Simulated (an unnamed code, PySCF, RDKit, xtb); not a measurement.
# CH5FMoN2O: which of the isomers drawn lies lowest?, part 2 of 2

A sample of isomers of CH5FMoN2O is drawn. Aim: find which of them has the lowest free energy at 298.15 K, then its properties. The sample is small against all isomers, and the most stable one of this formula need not be in it. One structure proposed beforehand is put among the starts (marked given), to see whether the search confirms or beats it.

xtb, the unnamed code and PySCF; isolated molecules. Earlier steps stand in the parts before.

### Step 10. c782c at MP2/def2-TZVPP

Input file input.yaml:

```yaml
crystal:
  periodic: [false, false, false]
  atoms:
    - {symbol: C, position_ang: [-1.810620, -0.163143, 2.589120]}
    - {symbol: F, position_ang: [-2.984800, 0.532498, -1.577544]}
    - {symbol: Mo, position_ang: [-1.615220, -0.056814, -0.454815]}
    - {symbol: N, position_ang: [-0.905479, -1.472687, -1.117101]}
    - {symbol: N, position_ang: [-0.409010, 1.166351, -0.344088]}
    - {symbol: O, position_ang: [-2.192385, -0.420081, 1.272839]}
    - {symbol: H, position_ang: [-1.216433, -1.002379, 2.989660]}
    - {symbol: H, position_ang: [-2.713281, -0.051420, 3.211740]}
    - {symbol: H, position_ang: [-1.213844, 0.762914, 2.662799]}
    - {symbol: H, position_ang: [-0.210699, -2.116256, -1.484796]}
    - {symbol: H, position_ang: [0.540675, 1.505856, -0.483724]}
basis:
  gaussian:
    orbitals: def2-TZVPP
correlation:
  method: mp2
  frozen_orbitals: {H: 0, F: 1, Mo: 0, C: 1, "N": 1, O: 1}
```

On the command line:

```
dft run input.yaml --threads 2 --pin off --max-ram 6090MiB --events-out events.jsonl --progress --plain --runs-dir runs
```

Log:

```text
Warning: RAYON_NUM_THREADS=2 ignored (pool sized by the plan → 2); use --threads N
Functional definition: HF
  name "HF"
  exchange = exact_x
  correlation = 0
1778 factors; integrals over basis functions are off by at most 1.1e-3 eV
mean field evaluation 1: about -10646.7930 eV, gradient 7.9e1 eV
mean field evaluation 2: about -10647.1131 eV, gradient 7.9e1 eV
mean field evaluation 4: about -10657.6927 eV, gradient 1.4e1 eV
mean field evaluation 8: about -10658.0985 eV, gradient 1.3e0 eV
mean field evaluation 16: about -10658.1044 eV, gradient 2.7e-6 eV
mean field -10658.10443261 eV, -391.6781135759 hartree, gradient 2.7e-6 eV, S^2 0.000000; 0 other end points of the search recorded, 0 dependent functions left out; unrestricted orbitals would lower it
5 core orbitals not correlated: weight in the atoms' cores, before any rotation towards them, 1.000 or more for the frozen orbitals, at most 0.000 for the correlated occupied ones
reference -10658.10443261 eV, -391.6781135759 hartree; 23, 23 occupied and 253, 253 virtual orbitals, 1778 factors
second order -46.29383429 eV of doubles, -0.00000000 eV of singles
Total energy: -10704.39826690 eV, -393.3793806069 hartree
```

It took 20 s on 2 threads of AMD EPYC 7R43 (Zen 3), shared host; peak memory 0.79 GiB.

### Step 11. c768 at CCSD(T)/def2-SVP

Input file input.yaml:

```yaml
crystal:
  periodic: [false, false, false]
  atoms:
    - {symbol: C, position_ang: [0.374555, -1.940767, 0.379732]}
    - {symbol: F, position_ang: [-0.037043, 1.635064, 2.053459]}
    - {symbol: Mo, position_ang: [0.084933, 1.037665, 0.298766]}
    - {symbol: N, position_ang: [-0.407616, 1.844678, -1.351178]}
    - {symbol: "N", position_ang: [0.812367, 2.111466, -1.026605]}
    - {symbol: O, position_ang: [0.882737, -0.630556, 0.334182]}
    - {symbol: H, position_ang: [1.041356, -2.601255, -0.197155]}
    - {symbol: H, position_ang: [0.347957, -2.296028, 1.423032]}
    - {symbol: H, position_ang: [-0.641499, -2.004826, -0.042328]}
    - {symbol: H, position_ang: [-0.949127, 2.275980, -2.097719]}
    - {symbol: H, position_ang: [-1.508610, 0.568563, 0.225804]}
basis:
  gaussian:
    orbitals: def2-SVP
correlation:
  method: ccsd_t
  frozen_orbitals: {H: 0, F: 1, Mo: 0, C: 1, "N": 1, O: 1}
```

On the command line:

```
dft run input.yaml --threads 2 --pin off --max-ram 6090MiB --events-out events.jsonl --progress --plain --runs-dir runs
```

Log, cut to the lines that bear on the results:

```text
Warning: RAYON_NUM_THREADS=2 ignored (pool sized by the plan → 2); use --threads N
[... 2 set-up lines as earlier in the session ...]
[...]
1273 factors; integrals over basis functions are off by at most 1.5e-3 eV
[...]
mean field -10644.51440668 eV, -391.1786893343 hartree, gradient 2.5e-6 eV, S^2 0.000000; 2 other end points of the search recorded, 0 dependent functions left out; unrestricted orbitals would lower it
5 core orbitals not correlated: weight in the atoms' cores, before any rotation towards them, 1.000 or more for the frozen orbitals, at most 0.000 for the correlated occupied ones
reference -10644.51440668 eV, -391.1786893343 hartree; 23, 23 occupied and 98, 98 virtual orbitals, 1273 factors
second order -34.00171774 eV of doubles, -0.00000000 eV of singles
cycle   1  -32.21778912 eV  change     1.8e0 eV  update   2.7e-1
[...]
cycle  16  -34.37677980 eV  change    1.2e-5 eV  update   7.6e-6
perturbative correction -1.64463615 eV, -0.0604392638 hartree
Total energy: -10680.53582263 eV, -392.5024519543 hartree
```

Wall time 90 s (2 threads of AMD EPYC 7R43 (Zen 3), shared host); peak memory 1 GiB.

For c782c, c768 the log finds that unrestricted Hartree-Fock orbitals lie lower, a sign to watch the closed-shell reference there.

### Step 12. The ranking

Energies in kcal/mol from c782c; G adds the thermal terms to the CCSD(T)/def2-SVP + MP2/def2-TZVPP - MP2/def2-SVP energy. The columns left of the relaxed level are at the tight-binding geometries.

| label | SMILES | spin | GFN2-xTB | HF/STO-3G | r2SCAN-D4/def2-SVP | PBE0-D4/def2-SVP | HF/def2-SVP | MP2/def2-SVP | CCSD(T)/def2-SVP + MP2/def2-TZVPP - MP2/def2-SVP | G | share at equilibrium | T1 |
| --- | --- | --- | --- | --- | --- | --- | --- | --- | --- | --- | --- | --- |
| c782c | C[O][Mo](=[NH])(=[NH])[F] | singlet | 0.0 | 0.0 | 0.0 | 0.0 | 0.0 | 0.0 | 0.0 | 0.0 | 100.0 % | 0.020 |
| c768 | [CH3][O][MoH]1([F])[N][NH]1 ‡ | singlet | 2.2 | 50.6 | 59.1 | 47.1 | 44.0 | 83.2 | 43.3 | 43.2 | < 0.1 % | 0.049 |

‡ marks the bonded skeleton alone, with all bonds drawn single: no Lewis structure was assigned that passes a check against the bond lengths.

Lowest found: c782c, `C[O][Mo](=[NH])(=[NH])[F]`, a singlet. Bond lengths: F2–Mo3 1.866 Å, Mo3–N4 1.717 Å, Mo3–N5 1.721 Å, C1–O6 1.394 Å, Mo3–O6 1.857 Å, C1–H7 1.104 Å, C1–H8 1.102 Å, C1–H9 1.104 Å, N4–H10 1.016 Å, N5–H11 1.018 Å. Some angles: F2–Mo3–N4 109.4°, F2–Mo3–N5 109.2°, F2–Mo3–O6 113.2°, N4–Mo3–N5 108.7°, N4–Mo3–O6 109.0°, N5–Mo3–O6 107.3°, C1–O6–Mo3 139.2°, Mo3–N4–H10 160.9°, Mo3–N5–H11 151.8°, O6–C1–H7 110.5°.

```xyz
11

C    -1.8106   -0.1631    2.5891
F    -2.9848    0.5325   -1.5775
Mo   -1.6152   -0.0568   -0.4548
N    -0.9055   -1.4727   -1.1171
N    -0.4090    1.1664   -0.3441
O    -2.1924   -0.4201    1.2728
H    -1.2164   -1.0024    2.9897
H    -2.7133   -0.0514    3.2117
H    -1.2138    0.7629    2.6628
H    -0.2107   -2.1163   -1.4848
H     0.5407    1.5059   -0.4837
```

### Step 13. Density, orbitals and dipole (PBE0/def2-SVPD)

Input file input.yaml:

```yaml
basis:
  gaussian: {orbitals: def2-SVPD}
crystal:
  periodic: [false, false, false]
  atoms:
    - {symbol: C, position_ang: [-1.810620, -0.163143, 2.589120]}
    - {symbol: F, position_ang: [-2.984800, 0.532498, -1.577544]}
    - {symbol: Mo, position_ang: [-1.615220, -0.056814, -0.454815]}
    - {symbol: "N", position_ang: [-0.905479, -1.472687, -1.117101]}
    - {symbol: "N", position_ang: [-0.409010, 1.166351, -0.344088]}
    - {symbol: O, position_ang: [-2.192385, -0.420081, 1.272839]}
    - {symbol: H, position_ang: [-1.216433, -1.002379, 2.989660]}
    - {symbol: H, position_ang: [-2.713281, -0.051420, 3.211740]}
    - {symbol: H, position_ang: [-1.213844, 0.762914, 2.662799]}
    - {symbol: H, position_ang: [-0.210699, -2.116256, -1.484796]}
    - {symbol: H, position_ang: [0.540675, 1.505856, -0.483724]}
hamiltonian: {xc: pbe0}
output: {forces: true, orbitals: {seedname: orbitals}}
```

On the command line:

```
dft run input.yaml --threads 2 --pin off --max-ram 6090MiB --events-out events.jsonl --progress --plain --runs-dir runs
```

Log, cut to the lines that bear on the results:

```text
Warning: RAYON_NUM_THREADS=2 ignored (pool sized by the plan → 2); use --threads N
[... 2 set-up lines as earlier in the session ...]
[...]
1551 factors; their error is unknown
[...]
mean field -10704.77602697 eV, -393.3932630334 hartree, gradient 2.0e-5 eV, S^2 0.000000; 0 other end points of the search recorded, 0 dependent functions left out
[...]
reference -10704.77607306 eV, -393.3932647270 hartree; 28, 28 occupied and 152, 152 virtual orbitals, 1551 factors
Total energy: -10704.77607306 eV, -393.3932647270 hartree
Atom 0 at    -1.810620    -0.163143     2.589120 Å, force     0.061016     0.057297     0.174527 eV/Å
Atom 1 at    -2.984800     0.532498    -1.577544 Å, force    -0.204837     0.081538    -0.156148 eV/Å
Atom 2 at    -1.615220    -0.056814    -0.454815 Å, force     0.082473     0.020255     0.079019 eV/Å
Atom 3 at    -0.905479    -1.472687    -1.117101 Å, force     0.117501    -0.291916    -0.120074 eV/Å
Atom 4 at    -0.409010     1.166351    -0.344088 Å, force     0.213369     0.203924     0.019118 eV/Å
Atom 5 at    -2.192385    -0.420081     1.272839 Å, force    -0.075054    -0.085790     0.080953 eV/Å
Atom 6 at    -1.216433    -1.002379     2.989660 Å, force    -0.028462     0.026440    -0.044454 eV/Å
Atom 7 at    -2.713281    -0.051420     3.211740 Å, force     0.019464    -0.004664    -0.048930 eV/Å
Atom 8 at    -1.213844     0.762914     2.662799 Å, force    -0.032271    -0.043709    -0.033565 eV/Å
Atom 9 at    -0.210699    -2.116256    -1.484796 Å, force    -0.056690     0.108243     0.045901 eV/Å
Atom 10 at     0.540675     1.505856    -0.483724 Å, force    -0.096508    -0.071618     0.003652 eV/Å
Dipole moment:     0.574448    -0.102195     0.391528 e Å
```

It took 10 s on 2 threads of AMD EPYC 7R43 (Zen 3), shared host; peak memory 0.5 GiB.

### Step 14. Electronic excitations (TD-CAM-B3LYP/def2-SVPD)

An in-house driver calls PySCF's response routines at TD-CAM-B3LYP/def2-SVPD; it has no typed input.

Log:

```text
coarse grid: 46432 points
cycle   1  E = -393.3629423723  dE = -7.618e+00  |g| = 1.078e+00  |ddm| = 5.155e+00
cycle   2  E = -393.0950121554  dE =  2.679e-01  |g| = 1.661e+00  |ddm| = 2.291e+00
cycle   3  E = -393.5600056088  dE = -4.650e-01  |g| = 3.350e-01  |ddm| = 1.372e+00
cycle   4  E = -393.5827228507  dE = -2.272e-02  |g| = 1.198e-01  |ddm| = 5.283e-01
cycle   5  E = -393.5847621528  dE = -2.039e-03  |g| = 7.086e-02  |ddm| = 1.546e-01
cycle   6  E = -393.5857842547  dE = -1.022e-03  |g| = 6.064e-03  |ddm| = 6.086e-02
cycle   7  E = -393.5857906476  dE = -6.393e-06  |g| = 4.283e-03  |ddm| = 9.443e-03
cycle   8  E = -393.5857943346  dE = -3.687e-06  |g| = 9.748e-04  |ddm| = 4.337e-03
final grid: 97272 points
cycle   9  E = -393.5856566722  dE = -1.321e-07  |g| = 1.418e-03  |ddm| = 3.274e-03
cycle  10  E = -393.5856557796  dE =  8.926e-07  |g| = 2.587e-03  |ddm| = 3.351e-03
cycle  11  E = -393.5856570496  dE = -1.270e-06  |g| = 3.811e-04  |ddm| = 2.252e-03
cycle  12  E = -393.5856570787  dE = -2.905e-08  |g| = 9.512e-05  |ddm| = 4.026e-04
cycle  13  E = -393.5856570814  dE = -2.722e-09  |g| = 5.511e-05  |ddm| = 1.436e-04
cycle  14  E = -393.5856570824  dE = -1.024e-09  |g| = 3.675e-05  |ddm| = 1.185e-04
cycle  15  E = -393.5856570828  dE = -3.736e-10  |g| = 6.920e-06  |ddm| = 4.641e-05
converged SCF energy = -393.5856570828

Static polarisability (au): isotropic 73.572, principal 62.492 73.950 84.275

Singlet excitations
state   eV       nm        f      main configurations
  1   4.4516    278.5   0.00521   H->L 0.65, H->L+1 0.23
  2   4.6945    264.1   0.00699   H->L+1 0.54, H->L 0.21, H-1->L+1 0.20
  3   4.8538    255.4   0.00697   H-1->L 0.83
  4   5.1707    239.8   0.00084   H-2->L 0.83
  5   5.3399    232.2   0.00160   H->L+2 0.48, H-1->L+1 0.21, H->L+4 0.09
  6   5.5422    223.7   0.00046   H->L+3 0.33, H->L+4 0.18, H-2->L+1 0.12
  7   5.6405    219.8   0.00615   H-3->L 0.27, H-1->L+1 0.17, H-2->L+1 0.13
  8   5.8471    212.0   0.00970   H-1->L+2 0.20, H->L+2 0.14, H-1->L+1 0.11

Triplet excitations (Tamm-Dancoff, eV): 3.8290 4.2024 4.4168
```

The roots found:

| excited state | energy (eV) | strength |
| --- | --- | --- |
| 1 | 4.452 | 0.0052 |
| 2 | 4.694 | 0.0070 |
| 3 | 4.854 | 0.0070 |
| 4 | 5.171 | 0.0008 |
| 5 | 5.340 | 0.0016 |
| 6 | 5.542 | 0.0005 |
| 7 | 5.641 | 0.0062 |
| 8 | 5.847 | 0.0097 |

### Step 15. The cation at the same geometry (PBE0/def2-SVPD)

input.yaml, as its differences from that of step 13:

```diff
@@ -1,3 +1 @@
-basis:
-  gaussian: {orbitals: def2-SVPD}
 crystal:
@@ -16,3 +14,10 @@
     - {symbol: H, position_ang: [0.540675, 1.505856, -0.483724]}
-hamiltonian: {xc: pbe0}
-output: {forces: true, orbitals: {seedname: orbitals}}
+basis:
+  gaussian:
+    orbitals: def2-SVPD
+total_charge: 1
+magnetization:
+  spin_polarized: true
+  initial_magnetization: 1
+hamiltonian:
+  xc: {name: PBE0}
```

On the command line:

```
dft run input.yaml --threads 2 --pin off --max-ram 6090MiB --events-out events.jsonl --progress --plain --runs-dir runs
```

Log:

```text
Warning: RAYON_NUM_THREADS=2 ignored (pool sized by the plan → 2); use --threads N
[... 2 set-up lines as earlier in the session ...]
  parameter a = 0.25
  parameter kappa = 0.804
  parameter beta = 0.06672455060314922
  exchange = (1 - a)*pbe_x(kappa = kappa, mu = beta*pi^2/3) + a*exact_x
  correlation = pbe_c(beta = beta)
1551 factors; their error is unknown
mean field evaluation 1: about -10676.3451 eV, gradient 7.1e1 eV
mean field evaluation 2: about -10561.9761 eV, gradient 1.8e2 eV
mean field evaluation 4: about -10693.6620 eV, gradient 1.9e1 eV
mean field evaluation 8: about -10695.1006 eV, gradient 1.1e0 eV
mean field evaluation 16: about -10695.1515 eV, gradient 1.5e-1 eV
mean field evaluation 32: about -10695.1519 eV, gradient 5.8e-5 eV
mean field -10695.15190252 eV, -393.0395829833 hartree, gradient 9.1e-6 eV, S^2 0.801916; 6 other end points of the search recorded, 0 dependent functions left out
reference -10695.15195034 eV, -393.0395847407 hartree; 28, 27 occupied and 152, 153 virtual orbitals, 1551 factors
Total energy: -10695.15195034 eV, -393.0395847407 hartree
```

Wall time 32 s (2 threads of AMD EPYC 7R43 (Zen 3), shared host); peak memory 0.66 GiB.

Difference from the parent: 9.62 eV.

### Step 16. The anion at the same geometry (PBE0/def2-SVPD)

Input file input.yaml:

```yaml
basis:
  gaussian: {orbitals: def2-SVPD}
crystal:
  periodic: [false, false, false]
  atoms:
    - symbol: C
      position_ang: [-1.810620, -0.163143, 2.589120]
    - symbol: F
      position_ang: [-2.984800, 0.532498, -1.577544]
    - symbol: Mo
      position_ang: [-1.615220, -0.056814, -0.454815]
    - symbol: "N"
      position_ang: [-0.905479, -1.472687, -1.117101]
    - symbol: "N"
      position_ang: [-0.409010, 1.166351, -0.344088]
    - symbol: O
      position_ang: [-2.192385, -0.420081, 1.272839]
    - symbol: H
      position_ang: [-1.216433, -1.002379, 2.989660]
    - symbol: H
      position_ang: [-2.713281, -0.051420, 3.211740]
    - symbol: H
      position_ang: [-1.213844, 0.762914, 2.662799]
    - symbol: H
      position_ang: [-0.210699, -2.116256, -1.484796]
    - symbol: H
      position_ang: [0.540675, 1.505856, -0.483724]
hamiltonian: {xc: {name: PBE0}}
scf: {lower_state_search: "off"}
total_charge: -1
magnetization: {spin_polarized: true, initial_magnetization: 1}
```

On the command line:

```
dft run input.yaml --threads 2 --pin off --max-ram 6090MiB --events-out events.jsonl --progress --plain --runs-dir runs
```

Log, cut to the lines that bear on the results:

```text
Warning: RAYON_NUM_THREADS=2 ignored (pool sized by the plan → 2); use --threads N
[... 2 set-up lines as earlier in the session ...]
[...]
1551 factors; their error is unknown
[...]
mean field -10704.62375634 eV, -393.3876671909 hartree, gradient 3.7e-6 eV, S^2 0.754398; 0 other end points of the search recorded, 0 dependent functions left out
reference -10704.62380953 eV, -393.3876691455 hartree; 29, 28 occupied and 151, 152 virtual orbitals, 1551 factors
Total energy: -10704.62380953 eV, -393.3876691455 hartree
Checks for a lower state left out: stability, starts, cluster_reference, orbital_swaps, neighbouring_geometries, increment
```

It took 15 s on 2 threads of AMD EPYC 7R43 (Zen 3), shared host; peak memory 0.56 GiB.

Parent less the species with the added electron: -0.15 eV. The extra electron isn't bound at this geometry, so the number measures the basis, not the molecule.

### Step 17. The triplet at the same geometry (PBE0/def2-SVPD)

input.yaml, as its differences from that of step 16:

```diff
@@ -1,3 +1 @@
-basis:
-  gaussian: {orbitals: def2-SVPD}
 crystal:
@@ -13,3 +11,3 @@
       position_ang: [-0.905479, -1.472687, -1.117101]
-    - symbol: "N"
+    - symbol: N
       position_ang: [-0.409010, 1.166351, -0.344088]
@@ -27,5 +25,9 @@
       position_ang: [0.540675, 1.505856, -0.483724]
-hamiltonian: {xc: {name: PBE0}}
-scf: {lower_state_search: "off"}
-total_charge: -1
-magnetization: {spin_polarized: true, initial_magnetization: 1}
+basis:
+  gaussian:
+    orbitals: def2-SVPD
+magnetization:
+  spin_polarized: true
+  initial_magnetization: 2
+hamiltonian:
+  xc: pbe0
```

On the command line:

```
dft run input.yaml --threads 2 --pin off --max-ram 6090MiB --events-out events.jsonl --progress --plain --runs-dir runs
```

Log, cut to the lines that bear on the results:

```text
Warning: RAYON_NUM_THREADS=2 ignored (pool sized by the plan → 2); use --threads N
[... 7 set-up lines as earlier in the session ...]
1551 factors; their error is unknown
mean field evaluation 1: about -10689.0384 eV, gradient 5.6e1 eV
mean field evaluation 2: about -10649.1366 eV, gradient 1.2e2 eV
mean field evaluation 4: about -10700.3501 eV, gradient 1.2e1 eV
mean field evaluation 8: about -10701.0324 eV, gradient 5.0e-1 eV
mean field evaluation 16: about -10701.0870 eV, gradient 5.3e-2 eV
mean field evaluation 32: about -10701.0870 eV, gradient 4.0e-4 eV
mean field -10701.08704479 eV, -393.2576954388 hartree, gradient 1.1e-5 eV, S^2 2.017496; 6 other end points of the search recorded, 0 dependent functions left out
reference -10701.08709354 eV, -393.2576972304 hartree; 29, 27 occupied and 151, 153 virtual orbitals, 1551 factors
Total energy: -10701.08709354 eV, -393.2576972304 hartree
```

It took 56 s on 2 threads of AMD EPYC 7R43 (Zen 3), shared host; peak memory 0.92 GiB.

It lies 3.69 eV above the singlet.

### Step 18. Outcome

The summary covers parts 1 to 2.

| quantity | value |
| --- | --- |
| lowest structure found | C[O][Mo](=[NH])(=[NH])[F], singlet |
| next finalist | [CH3][O][MoH]1([F])[N][NH]1 ‡, singlet, 43.2 kcal/mol higher in G |
| share at equilibrium, among the finalists | 100.0 % |
| funnel | 9 starts, 6 minima at GFN2-xTB, 6 screening runs, 3 relaxed, 2 ranked |
| dipole moment (PBE0/def2-SVPD) | 3.38 D |
| HOMO energy (PBE0/def2-SVPD) | -7.79 eV |
| LUMO energy (PBE0/def2-SVPD) | -1.65 eV |
| HOMO–LUMO gap (PBE0/def2-SVPD) | 6.14 eV |
| lowest excitation (TD-CAM-B3LYP/def2-SVPD) | 4.45 eV (f = 0.005) |
| lowest triplet excitation, same level, Tamm-Dancoff | 3.83 eV |
| vertical ionisation energy | 9.62 eV |
| vertical electron affinity | -0.15 eV (unbound: the value depends on the basis) |
| vertical triplet less singlet | +3.69 eV |

**Reading.** `C[O][Mo](=[NH])(=[NH])[F]` comes out lowest. Among the finalists first place is clear (43.2 kcal/mol); structures outside the list aren't covered. HF/STO-3G, r2SCAN-D4/def2-SVP, PBE0-D4/def2-SVP, HF/def2-SVP and MP2/def2-SVP already put its bonding pattern lowest among the structures in one piece; GFN2-xTB favours the singlet [NH][MoH2]1([F])[NH][C]1[OH] ‡ (c910, not a finalist). A large T1 diagnostic among the finalists warns that one reference determinant may not suffice. It concerns: the winner; the finalist [CH3][O][MoH]1([F])[N][NH]1 ‡ (singlet). Spin-orbit coupling, which matters for elements this heavy, is left out. The structure proposed beforehand is the winner. Lowest found is not proven lowest: the search is finite, and each finalist counts with one conformer. Only 1 drawn pattern was tried, so whole families of isomers are missing, and the result ranks this sample alone. The lowest isomer need not be the one that is made and kept in a bottle, which depends on barriers.

‡ marks the bonded skeleton alone, with all bonds drawn single: no Lewis structure was assigned that passes a check against the bond lengths.
